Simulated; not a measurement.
# Th⁴⁺ in [Hg] 6p5.75 7p0.25: an all-electron calculation

Wanted: eigenvalues, radial structure and energy terms of the thorium ion Th4+.

The numbers are computed with a radial shooting solver on a logarithmic mesh, Libxc functionals (Dirac Kohn-Sham, BP86, spin-unpolarised, spherical densities, finite nucleus; open shells fill j = l - 1/2 first), except any that are marked as measured or tabulated.

## (1) What is computed

| Property | Result |
| --- | --- |
| element | thorium (Z = 90) |
| charge | +4 |
| electrons | 86 |
| configuration | [Hg] 6p5.75 7p0.25 |
| nuclear rms radius | 5.7848 fm |

In the logs a row gives level, spin channel, occupation and eigenvalue; Etot, Ekin, Encl (electron-nucleus), Eh (Hartree) and Exc are energies, all in hartree; err is the last residual, it the number of iterations.

## (2) Self-consistent calculation

Settings of this run:

```text
Z 90
configuration [Hg] 6p5.75 7p0.25 7s0 6d0
relativity Dirac
functional b88,p86
spin unpolarised
j_filling energy
nucleus finite rms 5.7848 fm
c 137.035999084
```

What it wrote:

```text
1s1/2   1   2.0000       -4031.79417412
2s1/2   1   2.0000        -747.92423064
2p1/2   1   2.0000        -721.42859692
2p3/2   1   4.0000        -595.24327126
3s1/2   1   2.0000        -188.38329745
3p1/2   1   2.0000        -176.18674271
3p3/2   1   4.0000        -147.28861603
3d3/2   1   4.0000        -127.55116270
3d5/2   1   6.0000        -121.62043721
4s1/2   1   2.0000         -48.30858126
4p1/2   1   2.0000         -42.82176354
4p3/2   1   4.0000         -35.37426394
4d3/2   1   4.0000         -26.51859600
4d5/2   1   6.0000         -25.14081484
4f5/2   1   6.0000         -13.52913745
4f7/2   1   8.0000         -13.17784373
5s1/2   1   2.0000         -11.62335270
5p1/2   1   2.0000          -9.52912617
5p3/2   1   4.0000          -7.82028086
5d3/2   1   4.0000          -4.74122151
5d5/2   1   6.0000          -4.48910719
6s1/2   1   2.0000          -2.91283964
6p1/2   1   2.0000          -2.29166874
6p3/2   1   3.7500          -1.97877191
7p1/2   1   0.2500          -0.90379558
7p3/2   1   0.0000          -0.82637348
7s1/2   1   0.0000          -1.09137223
6d3/2   1   0.0000          -1.20619409
6d5/2   1   0.0000          -1.17131675
Etot -26522.16781242692
Ekin 32072.853663264927
Encl -67951.51360991539
Eh 9817.485944544482
Exc -460.9938103209396
err 1.699625492487189e-08
it 14
```

## (3) Shells

Sizes of the orbitals, from the radial functions (bohr):

| level | occupation | energy (eV) | <r> | outermost maximum (interpolated) | 90 % within | nodes |
| --- | --- | --- | --- | --- | --- | --- |
| 1s1/2 | 2 | -109711 | 0.01411 | 0.00845 | 0.0261 | 0 |
| 2s1/2 | 2 | -20352 | 0.05847 | 0.0502 | 0.0924 | 1 |
| 2p1/2 | 2 | -19631.1 | 0.04745 | 0.0360 | 0.0801 | 0 |
| 2p3/2 | 4 | -16197.4 | 0.05741 | 0.0447 | 0.0933 | 0 |
| 3s1/2 | 2 | -5126.2 | 0.1521 | 0.142 | 0.225 | 2 |
| 3p1/2 | 2 | -4794.3 | 0.1430 | 0.131 | 0.216 | 1 |
| 3p3/2 | 4 | -4007.9 | 0.1610 | 0.148 | 0.241 | 1 |
| 3d3/2 | 4 | -3470.8 | 0.1390 | 0.114 | 0.216 | 0 |
| 3d5/2 | 6 | -3309.5 | 0.1443 | 0.119 | 0.223 | 0 |
| 4s1/2 | 2 | -1314.5 | 0.3316 | 0.316 | 0.475 | 3 |
| 4p1/2 | 2 | -1165.2 | 0.3303 | 0.312 | 0.479 | 2 |
| 4p3/2 | 4 | -962.58 | 0.3663 | 0.345 | 0.529 | 2 |
| 4d3/2 | 4 | -721.61 | 0.3643 | 0.334 | 0.540 | 1 |
| 4d5/2 | 6 | -684.12 | 0.3752 | 0.344 | 0.556 | 1 |
| 4f5/2 | 6 | -368.15 | 0.3676 | 0.294 | 0.572 | 0 |
| 4f7/2 | 8 | -358.59 | 0.3731 | 0.298 | 0.580 | 0 |
| 5s1/2 | 2 | -316.29 | 0.6981 | 0.661 | 0.986 | 4 |
| 5p1/2 | 2 | -259.30 | 0.7284 | 0.682 | 1.04 | 3 |
| 5p3/2 | 4 | -212.80 | 0.8072 | 0.753 | 1.15 | 3 |
| 5d3/2 | 4 | -129.02 | 0.9121 | 0.821 | 1.33 | 2 |
| 5d5/2 | 6 | -122.15 | 0.9401 | 0.845 | 1.37 | 2 |
| 6s1/2 | 2 | -79.262 | 1.516 | 1.41 | 2.14 | 5 |
| 6p1/2 | 2 | -62.359 | 1.671 | 1.53 | 2.38 | 4 |
| 6p3/2 | 3.75 | -53.845 | 1.856 | 1.70 | 2.63 | 4 |
| 6d3/2 | 0 | -32.822 | 2.383 | 2.14 | 3.43 | 3 |
| 6d5/2 | 0 | -31.873 | 2.447 | 2.20 | 3.52 | 3 |
| 7s1/2 | 0 | -29.698 | 3.141 | 2.99 | 4.39 | 6 |
| 7p1/2 | 0.25 | -24.594 | 3.530 | 3.36 | 4.94 | 5 |
| 7p3/2 | 0 | -22.487 | 3.836 | 3.69 | 5.35 | 5 |

The radial density on a logarithmic grid:

```csv
r (bohr),4πr²ρ (e/bohr)
0.000560,9.090
0.000897,17.61
0.00144,32.71
0.00229,56.63
0.00367,90.10
0.00588,123.9
0.00943,138.0
0.0151,125.2
0.0240,129.4
0.0385,170.0
0.0618,150.8
0.0990,155.0
0.159,137.9
0.255,109.8
0.405,85.40
0.649,37.42
1.04,18.47
1.67,7.492
2.67,1.260
4.25,0.08574
```

Slater integrals of the outer shells (eV):

```csv
integral,shells,value
F0,"7p1/2, 7p1/2",6.915
F2,"7p1/2, 7p1/2",3.817
F0,"7p1/2, 6p3/2",8.328
F2,"7p1/2, 6p3/2",2.921
G0,"7p1/2, 6p3/2",0.429
G2,"7p1/2, 6p3/2",0.769
F0,"7p1/2, 6p1/2",8.470
F2,"7p1/2, 6p1/2",2.686
G0,"7p1/2, 6p1/2",0.495
G2,"7p1/2, 6p1/2",0.716
```

X-ray form factor f at sin θ/λ (1/Å): 0.05: 85.11, 0.15: 79.14, 0.25: 71.03, 0.4: 60.12, 0.6: 49.18, 1: 34.41, 1.5: 23.46.

## (4) Summary of results

```
                        quantity                   value
                    total energy     -26522.1678 hartree
exchange-correlation share of it                  1.74 %
                            −T/E                  1.2093
          highest occupied level       7p1/2, -24.594 eV
    most extended occupied level  7p1/2, <r> = 3.53 bohr
 radius at density 0.001 e/bohr³               3.72 bohr
    maxima of the radial density                       4
```

**Reading.** 7 principal shells are occupied and 4 maxima appear in the radial density; where shells overlap, one shows as a shoulder or not at all. −T/E is 1.209: with relativity the kinetic term as defined here no longer equals −E. This is not the tabulated ground configuration, so its levels and sizes aren't those of the ground state, and no measured value stands beside it.

The run behind this needed 0.18 s of wall time on one thread (processor not recorded).
